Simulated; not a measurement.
# GaP (rock salt): energy and pressure against volume, part 2 of 2

Aim: for GaP (rock salt), map energy and pressure against volume.

DFT PBEsol, scalar-relativistic, plane waves, PAW. The steps go on from the part before.

## Step 6: Volume × 0.88

Contents of input.yaml:

```yaml
crystal:
  lattice:
    - [0.0, 2.4436241271, 2.4436241271]
    - [2.4436241271, 0.0, 2.4436241271]
    - [2.4436241271, 2.4436241271, 0.0]
  atoms:
    - { symbol: Ga, position: [0.0, 0.0, 0.0] }
    - { symbol: P, position: [0.5, 0.5, 0.5] }
scf:
  occupations: { method: gaussian, width: 0.1 }
output:
  forces: true
  stress: true
  eigenvalues: true
hamiltonian:
  xc: pbesol
basis:
  ecutwfc: 500
kpoints:
  mp_grid: { grid: [18, 18, 18] }
```

Command:

```bash
> dft run input.yaml --threads 1 --pin off --max-ram 2867MiB --backend cpu --events-out ev --progress --plain --runs-dir out
```

Standard output, cut to the lines that bear on the results:

```text
[...]
Pseudopotentials: kind: paw
Pseudopotential: Ga, paw, valence charge 13, recommended cutoff 420 eV (normal), Ga.paw
Pseudopotential: P, paw, valence charge 5, recommended cutoff 420 eV (normal), P.paw
Functional definition: PBEsol
[...]
Crystal: 2 atoms, lattice volume = 29.183 Å³
Basis set: ecut = 500 eV, 725 PW (Γ), exchange–correlation on 54×54×54 points (8 copies of the dense FFT grid, shifted against one another)
Bands: 13, of which v1, the nominal top of the filled ones, is band 9 counted from 1 (8 counted from 0)
Symmetry: 48 space group operations
Space group: Fm-3m (ITA 225), of the structure as read, at distance tolerance 3.1e-5 Å
k-points: 195 of 5832
[...]
SCF iter   1: F=—  HF=-4483.218335 eV  |F-HF|=—  |Δ(HF+E_count)|=         —  Δρ=7.44e-3  dr2=1.49e-2  ethr=1.77e-3  ⟨swp⟩=5.8  Hψ=15731  notcnv=0
[...]
SCF iter   6: F=-4483.212313 eV  HF=-4483.212313 eV  |F-HF|=6.92e-8  |Δ(HF+E_count)|=   1.78e-7  Δρ=2.01e-5  dr2=6.28e-8  ethr=5.56e-10  ⟨swp⟩=5.3  Hψ=14183  notcnv=0
[...]
SCF converged after 6 iterations
Free energy (F): -4483.212313 eV
[...]
E sigma→0 (E₀):  -4483.210055 eV
Entropy (-TS):   -0.004516 eV (-2.258 meV/atom)
Fermi energy:    11.739377 eV
[...]
--- Forces (eV/Å), atoms counted from 1 ---
  atom   1  Ga    -0.00000000     0.00000000    -0.00000000
  atom   2  P      0.00000000    -0.00000000     0.00000000
[...]
--- Stress (GPa, compression-positive) ---
       15.838830       0.000000       0.000000
        0.000000      15.838830       0.000000
       -0.000000       0.000000      15.838830
  P = ⅓ Tr σ = 15.8388 GPa (158.388 kbar)
--- Band table (eV; the first three rows and the last of 195) ---
  k-point 0: bands = ["-3.2026", "-3.2026", "-3.1682", "-3.1682", "-3.1682", "-2.9965", "11.6826", "11.6826", "11.6826", "14.9305", "18.5973", "18.5973", "18.5973"]
[...]
```

Run time: 7.5 s. Hardware: 1 thread of Intel Xeon at 2.30GHz, shared host; peak memory 0.44 GiB.

## Step 7: Volume × 0.84

input.yaml, as its differences from that of step 6:

```diff
@@ -2,5 +2,5 @@
   lattice:
-    - [0.0, 2.4436241271, 2.4436241271]
-    - [2.4436241271, 0.0, 2.4436241271]
-    - [2.4436241271, 2.4436241271, 0.0]
+    - [0.0, 2.40602393, 2.40602393]
+    - [2.40602393, 0.0, 2.40602393]
+    - [2.40602393, 2.40602393, 0.0]
   atoms:
```

Command:

```bash
> dft run input.yaml --threads 1 --pin off --max-ram 2867MiB --backend cpu --events-out ev --progress --plain --runs-dir out
```

Standard output, cut to the lines that bear on the results:

```text
[...]
SCF converged after 6 iterations
Free energy (F): -4483.047298 eV
[...]
E sigma→0 (E₀):  -4483.045162 eV
Entropy (-TS):   -0.004273 eV (-2.136 meV/atom)
Fermi energy:    12.544259 eV
[...]
--- Forces (eV/Å), atoms counted from 1 ---
  atom   1  Ga    -0.00000000     0.00000000     0.00000000
  atom   2  P      0.00000000     0.00000000    -0.00000000
[...]
--- Stress (GPa, compression-positive) ---
       24.343470      -0.000000       0.000000
        0.000000      24.343470      -0.000000
        0.000000      -0.000000      24.343470
  P = ⅓ Tr σ = 24.3435 GPa (243.435 kbar)
--- Band table (eV; the first three rows and the last of 195) ---
  k-point 0: bands = ["-2.6750", "-2.5110", "-2.5110", "-2.4732", "-2.4732", "-2.4732", "12.4729", "12.4729", "12.4729", "16.3226", "19.3536", "19.3536", "19.3536"]
[...]
```

Wall time 7.4 s (1 thread of Intel Xeon at 2.30GHz, shared host); peak memory 0.43 GiB.

## Step 8: Volume × 0.8

input.yaml, as its differences from that of step 7:

```diff
@@ -2,5 +2,5 @@
   lattice:
-    - [0.0, 2.40602393, 2.40602393]
-    - [2.40602393, 0.0, 2.40602393]
-    - [2.40602393, 2.40602393, 0.0]
+    - [0.0, 2.3672103051, 2.3672103051]
+    - [2.3672103051, 0.0, 2.3672103051]
+    - [2.3672103051, 2.3672103051, 0.0]
   atoms:
@@ -14,2 +14,6 @@
   eigenvalues: true
+  write_density: true
+  write_potential: true
+  elf: true
+  volumetric_format: npy
 hamiltonian:
```

Command:

```bash
> dft run input.yaml --threads 1 --pin off --max-ram 2867MiB --backend cpu --events-out ev --progress --plain --runs-dir out
```

Standard output, cut to the lines that bear on the results:

```text
[...]
SCF converged after 6 iterations
Free energy (F): -4482.803201 eV
[...]
E sigma→0 (E₀):  -4482.801171 eV
Entropy (-TS):   -0.004061 eV (-2.030 meV/atom)
Fermi energy:    13.429163 eV
[...]
--- Forces (eV/Å), atoms counted from 1 ---
  atom   1  Ga    -0.00000000     0.00000000    -0.00000000
  atom   2  P      0.00000000    -0.00000000    -0.00000000
[...]
--- Stress (GPa, compression-positive) ---
       35.029698       0.000000      -0.000000
        0.000000      35.029698       0.000000
       -0.000000      -0.000000      35.029698
  P = ⅓ Tr σ = 35.0297 GPa (350.297 kbar)
--- Band table (eV; the first three rows and the last of 195) ---
  k-point 0: bands = ["-2.3227", "-1.7643", "-1.7643", "-1.7228", "-1.7228", "-1.7228", "13.3406", "13.3406", "13.3406", "17.8575", "20.1802", "20.1802", "20.1802"]
[...]
```

Wall time 11 s (1 thread of Intel Xeon at 2.30GHz, shared host); peak memory 0.43 GiB.

The maps below are laid out on this run's own conventional cell (a, b, c = 4.734, 4.734, 4.734 Å).

Density in a lattice plane of the grid's cell (edges 4.73 and 4.73 Å, at 0.000 of the third edge), which holds Ga and P.

Ten even steps from '0' (0.07 e/Å³) to '9' (52.28 e/Å³):
```
531000000000000000000013
100000000000000000000000
000000000000000000000000
000000000000000000000000
000000000000000000000000
000000000000000000000000
000000000000000000000000
000000000000100000000000
000000000013531000000000
000000000016961000000000
000000000013531000000000
000000000000100000000000
000000000000000000000000
000000000000000000000000
000000000000000000000000
000000000000000000000000
000000000000000000000000
100000000000000000000000
531000000000000000000013
961000000000000000000016
```
Columns run along the first of these edges and rows up along the second, over one cell in 24 and 20 even steps from the bottom left corner. Atoms in the plane (fractional): Ga at (0.00, 0.00), Ga at (0.50, 0.50), P at (0.00, 0.50), P at (0.50, 0.00).

ELF in the same plane.

Values, 12 rows by 12 columns:
```
0.04 0.12 0.28 0.58 0.80 0.48 0.11 0.50 0.80 0.57 0.28 0.13
0.28 0.28 0.26 0.35 0.64 0.80 0.84 0.80 0.64 0.35 0.26 0.28
0.63 0.58 0.35 0.19 0.35 0.58 0.63 0.57 0.35 0.19 0.35 0.57
0.84 0.80 0.64 0.35 0.26 0.28 0.28 0.28 0.26 0.35 0.64 0.80
0.11 0.48 0.80 0.58 0.28 0.12 0.04 0.13 0.28 0.57 0.80 0.50
0.04 0.11 0.84 0.63 0.28 0.04 0.45 0.04 0.28 0.63 0.84 0.11
0.11 0.50 0.80 0.57 0.28 0.13 0.04 0.12 0.28 0.58 0.80 0.48
0.84 0.80 0.64 0.35 0.26 0.28 0.28 0.28 0.26 0.35 0.64 0.80
0.63 0.57 0.35 0.19 0.35 0.57 0.63 0.58 0.35 0.19 0.35 0.58
0.28 0.28 0.26 0.35 0.64 0.80 0.84 0.80 0.64 0.35 0.26 0.28
0.04 0.13 0.28 0.57 0.80 0.50 0.11 0.48 0.80 0.58 0.28 0.12
0.45 0.04 0.28 0.63 0.84 0.11 0.04 0.11 0.84 0.63 0.28 0.04
```
Columns run along the first of these edges and rows up along the second, over one cell in 12 and 12 even steps from the bottom left corner. Atoms in the plane (fractional): Ga at (0.00, 0.00), Ga at (0.50, 0.50), P at (0.00, 0.50), P at (0.50, 0.00).

Both are smooth fields of the valence electrons: close to the nuclei they are not physical.

The highest ELF values outside the cores: 0.84 on the P–Ga line, 0.8 Å from P.

## Step 9: Equation of state

volume (Å³/atom), energy (meV/atom) and a bar:
```
    13.27      286.8 ##############################
    13.93      164.8 #################
    14.59       82.4 #########
    15.25       31.5 ###
    15.92        5.7 #
    16.58        0.0 
    17.24       10.3 #
```

## Step 10: The runs side by side

The summary covers parts 1 to 2.

```
step  volume (Å³/atom)  pressure (GPa)  energy above the lowest (meV/atom)  gap on the mesh (eV)   time
   2             17.24            -4.1                                10.3                  0.00   12 s
   3             16.58            -0.7                                 0.0                  0.00   11 s
   4             15.92             3.6                                 5.7                  0.00   12 s
   5             15.25             9.1                                31.5                  0.00   13 s
   6             14.59            15.8                                82.4                  0.00  7.5 s
   7             13.93            24.3                               164.8                  0.00  7.4 s
   8             13.27            35.0                               286.8                  0.00   11 s
```

```
                                                 quantity          value
equilibrium volume of the third-order Birch–Murnaghan fit  16.46 Å³/atom
                    bulk modulus, its pressure derivative   100 GPa, 4.5
```

The fit holds to 0.03 meV/atom up to 35 GPa.
